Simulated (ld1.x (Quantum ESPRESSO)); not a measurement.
# Nb, ultrasoft: a sweep of the radius of the local potential

Aim: generate and test one potential in full, then change the radius of the local potential and see what happens to hardness, ghosts and transferability.

Method: ld1.x (Quantum ESPRESSO) 7.5, PBE, scalar-relativistic.

## Step 1: The atom and the settings

The settings as typed:

```json
{
 "element": "niobium (Nb, Z = 41)",
 "type": "ultrasoft",
 "frozen core": "[Ar] 3d10 4s2",
 "valence charge": "11",
 "reference configuration": "4p6 4d4 5s0 5p0 (charge +1)",
 "partial waves": "5s (bound, empty): rcut 2.95, rcutus 3.35 bohr; 5s channel at -0.1 Ry: rcut 2.95, rcutus 3.35 bohr; 4p (bound): rcut 1.80, rcutus 2.00 bohr; 5p (bound, empty): rcut 1.80, rcutus 2.00 bohr; 4d (bound): rcut 1.65, rcutus 2.25 bohr; 4d channel at 1.8 Ry: rcut 1.65, rcutus 2.25 bohr",
 "local potential": "all-electron potential smoothed inside 1.80 bohr (lloc = -1)",
 "core correction": "not asked for",
 "augmentation charge": "PSQ, radius 1.90 bohr"
}
```

The outer shells as boxes (Hund's rule for the drawing; the calculation is spin-unpolarised):

```
[Ar] core
3d [↑↓][↑↓][↑↓][↑↓][↑↓]
4s [↑↓]
4p [↑↓][↑↓][↑↓]
4d [↑ ][↑ ][↑ ][↑ ][  ]
5s [  ]
5p [  ][  ][  ]
```

An earlier all-electron run gives the scale for the radii.

All-electron outer shells of the reference configuration (PBE, scalar-relativistic, ld1.x):

| shell | level (eV) | outermost node (bohr) | outermost maximum (bohr) |
| --- | --- | --- | --- |
| 3d | -202.64 | – | 0.33 |
| 4s | -64.81 | 0.53 | 1.04 |
| 4p | -40.97 | 0.54 | 1.12 |
| 5s | -9.42 | 1.40 | 2.93 |
| 4d | -9.31 | 0.55 | 1.49 |
| 5p | -5.75 | 1.61 | 3.71 |

## Step 2: The first potential

Nb.in

```
 &input
   title='Nb', zed=41., rel=1, dft='PBE', iswitch=3,
   config='[Kr] 4d4 5s0 5p0',
   nld=3, rlderiv=3.65, eminld=-5.0, emaxld=5.0, deld=0.02
 /
 &inputp
   pseudotype=3, tm=.true., lloc=-1, rcloc=1.80,
   nlcc=.false.,
   which_augfun='PSQ', rmatch_augfun=1.90,
   file_pseudopw='Nb.UPF', file_wfcaegen='ae.wfc', file_wfcncgen='nc.wfc', file_beta='beta', file_chi='chi', file_wfcusgen='us.wfc'
 /
6
5S  1  0   0.00   0.00  2.95  3.35  0.0
5S  1  0   0.00  -0.10  2.95  3.35  0.0
4P  2  1   6.00   0.00  1.80  2.00  0.0
5P  3  1   0.00   0.00  1.80  2.00  0.0
4D  3  2   4.00   0.00  1.65  2.25  0.0
4D  3  2   0.00   1.80  1.65  2.25  0.0
 &test
   configts(1)='4p6 4d4 5s0 5p0'
 /
```

Run with:

```console
$ ld1.x < Nb.in > Nb.out
```

What the program wrote to Nb.out (without the banner and most projector matrices):

```text
     Program LD1 v.7.5
     --------------------------- All-electron run ----------------------------

     Nb
     scalar relativistic calculation

     atomic number is 41.00
     dft =PBE   lsd =0 sic =0 latt =0  beta=0.20 tr2=1.0E-14
     Exchange-correlation= PBE
                           (   1   4   3   4   0   0   0)
     mesh =1227 r(mesh) = 100.62774 a.u. xmin = -7.00 dx = 0.01250
     1 Ry =  13.60569312 eV, c = 137.03599908

     n l     nl                  e(Ry)          e(Ha)          e(eV)
     1 0     1S 1( 2.00)     -1382.8786      -691.4393    -18815.0222
     2 0     2S 1( 2.00)      -193.8288       -96.9144     -2637.1756
     2 1     2P 1( 6.00)      -173.1196       -86.5598     -2355.4125
     3 0     3S 1( 2.00)       -32.7295       -16.3647      -445.3069
     3 1     3P 1( 6.00)       -25.9594       -12.9797      -353.1951
     4 0     4S 1( 2.00)        -4.7633        -2.3816       -64.8076
     4 1     4P 1( 6.00)        -3.0113        -1.5057       -40.9712
     3 2     3D 1(10.00)       -14.8935        -7.4468      -202.6366
     4 2     4D 1( 4.00)        -0.6842        -0.3421        -9.3084
     5 0     5S 1( 0.00)        -0.6924        -0.3462        -9.4211
     5 1     5P 1( 0.00)        -0.4228        -0.2114        -5.7521

     final scf error:  4.8E-15 reached in  28 iterations

     Etot =   -7638.741336 Ry,   -3819.370668 Ha, -103930.370459 eV

     Ekin =    7865.119015 Ry,    3932.559508 Ha,  107010.395697 eV
     Encl =  -18384.751595 Ry,   -9192.375797 Ha, -250137.288338 eV
     Eh   =    3117.980844 Ry,    1558.990422 Ha,   42422.290526 eV
     Exc  =    -237.089600 Ry,    -118.544800 Ha,   -3225.768344 eV

     normalization and overlap integrals

     s(1S/1S) =  1.000000  <r> =   0.0361  <r2> =    0.0018  r(max) =   0.0235
     s(2S/2S) =  1.000000  <r> =   0.1580  <r2> =    0.0294  r(max) =   0.1335
     s(2P/2P) =  1.000000  <r> =   0.1377  <r2> =    0.0232  r(max) =   0.1066
     s(3S/3S) =  1.000000  <r> =   0.4432  <r2> =    0.2251  r(max) =   0.3961
     s(3P/3P) =  1.000000  <r> =   0.4458  <r2> =    0.2314  r(max) =   0.3912
     s(4S/4S) =  1.000000  <r> =   1.1603  <r2> =    1.5275  r(max) =   1.0371
     s(4P/4P) =  1.000000  <r> =   1.3043  <r2> =    1.9541  r(max) =   1.1179
     s(3D/3D) =  1.000000  <r> =   0.4330  <r2> =    0.2261  r(max) =   0.3325
     s(4D/4D) =  1.000000  <r> =   2.0604  <r2> =    5.2207  r(max) =   1.4902
     s(5S/5S) =  1.000000  <r> =   3.3981  <r2> =   13.0836  r(max) =   2.9269
     s(5P/5P) =  1.000000  <r> =   4.3389  <r2> =   21.3876  r(max) =   3.7115

     ------------------------ End of All-electron run ------------------------

     --------------------- Generating US pseudopotential ---------------------

      Generating local potential from pseudized AE potential:
      Matching radius rcloc =   1.8000

      Local pseudo, rcloc= 1.798 Estimated cut-off energy=     7.53 Ry
      Wfc-us  5S rcutus= 3.358  Estimated cut-off energy=     4.15 Ry
      Wfc-us  5S rcutus= 3.358  Estimated cut-off energy=     5.49 Ry
      Wfc-us  4P rcutus= 1.987  Estimated cut-off energy=    21.38 Ry
      Wfc-us  5P rcutus= 1.987  Estimated cut-off energy=    39.27 Ry
      Wfc-us  4D rcutus= 2.251  Estimated cut-off energy=    22.67 Ry
      Wfc-us  4D rcutus= 2.251  Estimated cut-off energy=    41.46 Ry

     Q pseudized with Bessel functions
     Expected ecutrho=     138.8059 due to l1=  2   l2=  2

     ------------------- End of pseudopotential generation -------------------

     [... the all-electron block is printed once more ...]


     Computing logarithmic derivative in   3.64260
     Computing logarithmic derivative in   3.64260
     Computing the partial wave expansion
     R is outside the sphere for l=    0 j= 0.00
     R is outside the sphere for l=    0 j= 0.00
     R is outside the sphere for l=    1 j= 0.00
     R is outside the sphere for l=    1 j= 0.00
     R is outside the sphere for l=    2 j= 0.00
     R is outside the sphere for l=    2 j= 0.00

     ---------------------- Testing the pseudopotential ----------------------

     Nb
     scalar relativistic calculation

     atomic number is 41.00   valence charge is 11.00
     dft =PBE   lsd =0 sic =0 latt =0  beta=0.20 tr2=1.0E-14
     mesh =1227 r(mesh) = 100.62774 xmin = -7.00 dx = 0.01250

     n l     nl             e AE (Ry)        e PS (Ry)    De AE-PS (Ry)
     2 1     4P   1( 6.00)       -3.01133       -3.01133       -0.00000
     3 2     4D   1( 4.00)       -0.68415       -0.68415        0.00000
     1 0     5S   1( 0.00)       -0.69244       -0.69244        0.00000
     3 1     5P   1( 0.00)       -0.42277       -0.42277       -0.00000

     eps = 7.8E-17  iter =  4

     Etot =   -7638.741336 Ry,   -3819.370668 Ha, -103930.370459 eV
     Etotps =   -76.934174 Ry,     -38.467087 Ha,   -1046.742764 eV

     Ekin =      27.282595 Ry,      13.641297 Ha,     371.198609 eV
     Encl =    -163.417147 Ry,     -81.708573 Ha,   -2223.403551 eV
     Ehrt =      59.107436 Ry,      29.553718 Ha,     804.197630 eV
     Ecxc =      -9.932680 Ry,      -4.966340 Ha,    -135.140996 eV
     Epseu=      10.025623 Ry,       5.012811 Ha,     136.405543 eV

     ---------------------- End of pseudopotential test ----------------------
```

It took 2.2 s on 1 thread, shared host. This counts the later configuration tests of the new file too.

Partial waves on a coarse radial grid (AE all-electron, PS pseudo):

| r (bohr) | 4d AE | 4d PS | 4p AE | 4p PS |
| --- | --- | --- | --- | --- |
| 0.168 | -0.2406 | 0.0034 | -0.0178 | 0.0491 |
| 0.335 | -0.3015 | 0.0260 | -0.5104 | 0.1841 |
| 0.503 | -0.0822 | 0.0810 | -0.1346 | 0.3764 |
| 0.670 | 0.1887 | 0.1711 | 0.4047 | 0.5824 |
| 0.838 | 0.4151 | 0.2890 | 0.7835 | 0.7622 |
| 1.005 | 0.5724 | 0.4170 | 0.9603 | 0.8811 |
| 1.172 | 0.6668 | 0.5357 | 0.9872 | 0.9246 |
| 1.340 | 0.7124 | 0.6280 | 0.9237 | 0.8949 |
| 1.508 | 0.7232 | 0.6825 | 0.8165 | 0.8101 |
| 1.675 | 0.7113 | 0.6985 | 0.6966 | 0.6971 |
| 1.842 | 0.6853 | 0.6842 | 0.5798 | 0.5802 |
| 2.010 | 0.6507 | 0.6514 | 0.4738 | 0.4738 |
| 2.178 | 0.6117 | 0.6117 | 0.3822 | 0.3822 |
| 2.345 | 0.5710 | 0.5710 | 0.3058 | 0.3058 |
| 2.512 | 0.5301 | 0.5301 | 0.2429 | 0.2429 |
| 2.680 | 0.4897 | 0.4897 | 0.1915 | 0.1915 |
| 2.848 | 0.4507 | 0.4507 | 0.1503 | 0.1503 |
| 3.015 | 0.4137 | 0.4137 | 0.1176 | 0.1176 |
| 3.182 | 0.3788 | 0.3788 | 0.0918 | 0.0918 |
| 3.350 | 0.3459 | 0.3459 | 0.0713 | 0.0713 |
| 3.518 | 0.3152 | 0.3152 | 0.0552 | 0.0552 |
| 3.685 | 0.2869 | 0.2869 | 0.0427 | 0.0427 |
| 3.852 | 0.2606 | 0.2606 | 0.0330 | 0.0330 |
| 4.020 | 0.2364 | 0.2364 | 0.0254 | 0.0254 |
| 4.188 | 0.2141 | 0.2141 | 0.0196 | 0.0196 |
| 4.355 | 0.1937 | 0.1937 | 0.0151 | 0.0151 |

## Step 3: Configuration tests

Nb.test.in

```
 &input
   title='Nb', zed=41., rel=1, dft='PBE', iswitch=2,
   config='[Kr] 4d4 5s0 5p0'
 /
 &test
   file_pseudo='Nb.UPF', nconf=8,
   configts(1)='4p6 4d4 5s0 5p0',
   configts(2)='4p6 4d4 5s1 5p0',
   configts(3)='4p6 4d3 5s0 5p0',
   configts(4)='4p6 4d2 5s0 5p0',
   configts(5)='4p6 4d1 5s0 5p0',
   configts(6)='4p6 4d4 5s0 5p1',
   configts(7)='4p6 4d3 5s1 5p0',
   configts(8)='4p6 4d5 5s0 5p0'
 /
```

Run with:

```console
$ ld1.x < Nb.test.in > Nb.test.out
```

Nb.test.out, the pseudopotential blocks:

```text
     ---------------------- Testing the pseudopotential ----------------------

     Nb
     scalar relativistic calculation

     atomic number is 41.00   valence charge is 11.00
     dft =PBE   lsd =0 sic =0 latt =0  beta=0.20 tr2=1.0E-14
     mesh =1227 r(mesh) = 100.62774 xmin = -7.00 dx = 0.01250

     n l     nl             e AE (Ry)        e PS (Ry)    De AE-PS (Ry)
     2 1     4P   1( 6.00)       -3.01133       -3.01133       -0.00000
     3 2     4D   1( 4.00)       -0.68415       -0.68415        0.00000
     1 0     5S   1( 0.00)       -0.69244       -0.69244        0.00000
     3 1     5P   1( 0.00)       -0.42277       -0.42277       -0.00000

     eps = 7.9E-17  iter =  4

     Etot =   -7638.741336 Ry,   -3819.370668 Ha, -103930.370459 eV
     Etotps =   -76.934174 Ry,     -38.467087 Ha,   -1046.742764 eV

     Ekin =      27.282595 Ry,      13.641297 Ha,     371.198609 eV
     Encl =    -163.417147 Ry,     -81.708573 Ha,   -2223.403551 eV
     Ehrt =      59.107436 Ry,      29.553718 Ha,     804.197630 eV
     Ecxc =      -9.932680 Ry,      -4.966340 Ha,    -135.140996 eV
     Epseu=      10.025623 Ry,       5.012811 Ha,     136.405543 eV

     ---------------------- End of pseudopotential test ----------------------

     ---------------------- Testing the pseudopotential ----------------------

     Nb
     [...]
     n l     nl             e AE (Ry)        e PS (Ry)    De AE-PS (Ry)
     2 1     4P   1( 6.00)       -2.53723       -2.54005        0.00283
     3 2     4D   1( 4.00)       -0.22345       -0.22502        0.00157
     1 0     5S   1( 1.00)       -0.29265       -0.29259       -0.00007
     3 1     5P   1( 0.00)       -0.08164       -0.08125       -0.00039

     eps = 1.2E-15  iter = 11

     Etot =   -7639.229153 Ry,   -3819.614576 Ha, -103937.007546 eV
     Etotps =   -77.422258 Ry,     -38.711129 Ha,   -1053.383487 eV
     dEtot_ae =      -0.487817 Ry
     dEtot_ps =      -0.488084 Ry,   Delta E=       0.000267 Ry

     [...]
     ---------------------- End of pseudopotential test ----------------------

     ---------------------- Testing the pseudopotential ----------------------

     Nb
     [...]
     n l     nl             e AE (Ry)        e PS (Ry)    De AE-PS (Ry)
     2 1     4P   1( 6.00)       -3.81260       -3.75896       -0.05364  !
     3 2     4D   1( 3.00)       -1.40379       -1.36881       -0.03498  !
     1 0     5S   1( 0.00)       -1.24362       -1.22959       -0.01404  !
     3 1     5P   1( 0.00)       -0.89815       -0.89060       -0.00755  !

     eps = 8.9E-16  iter = 13

     Etot =   -7637.709395 Ry,   -3818.854697 Ha, -103916.330190 eV
     Etotps =   -75.919190 Ry,     -37.959595 Ha,   -1032.933204 eV
     dEtot_ae =       1.031941 Ry
     dEtot_ps =       1.014984 Ry,   Delta E=       0.016957 Ry

     [...]
     ---------------------- End of pseudopotential test ----------------------

     ---------------------- Testing the pseudopotential ----------------------

     Nb
     [...]
     n l     nl             e AE (Ry)        e PS (Ry)    De AE-PS (Ry)
     2 1     4P   1( 6.00)       -4.75007       -4.68513       -0.06494  !
     3 2     4D   1( 2.00)       -2.24874       -2.22869       -0.02006  !
     1 0     5S   1( 0.00)       -1.87832       -1.85299       -0.02532  !
     3 1     5P   1( 0.00)       -1.46106       -1.43965       -0.02141  !

     eps = 3.5E-16  iter = 16

     Etot =   -7635.892190 Ry,   -3817.946095 Ha, -103891.605858 eV
     Etotps =   -74.139258 Ry,     -37.069629 Ha,   -1008.715988 eV
     dEtot_ae =       2.849146 Ry
     dEtot_ps =       2.794916 Ry,   Delta E=       0.054229 Ry

     [...]
     ---------------------- End of pseudopotential test ----------------------
```

4 tests gave no usable energy difference (4p6 4d1 5s0 5p0; 4p6 4d4 5s0 5p1; 4p6 4d3 5s1 5p0; 4p6 4d5 5s0 5p0); the test run stopped with "negative rho".

Excitation and ionisation energies from 4p6 4d4 5s0 5p0, with the error of the potential. The frozen-core shift comes from a second all-electron run, not shown, with the core orbitals held at their reference shape; it is that run's ΔE less the relaxed one.

| valence configuration | charge | ΔE all-electron (eV) | error AE − PS (meV) | frozen-core shift (meV) |
| --- | --- | --- | --- | --- |
| 4p6 4d4 5s1 5p0 | 0 | -6.637 | +3.6 | -1.0 |
| 4p6 4d3 5s0 5p0 | +2 | 14.040 | +231 | +6.3 |
| 4p6 4d2 5s0 5p0 | +3 | 38.765 | +738 | +53 |

(Part 1 of 2 ends here.)
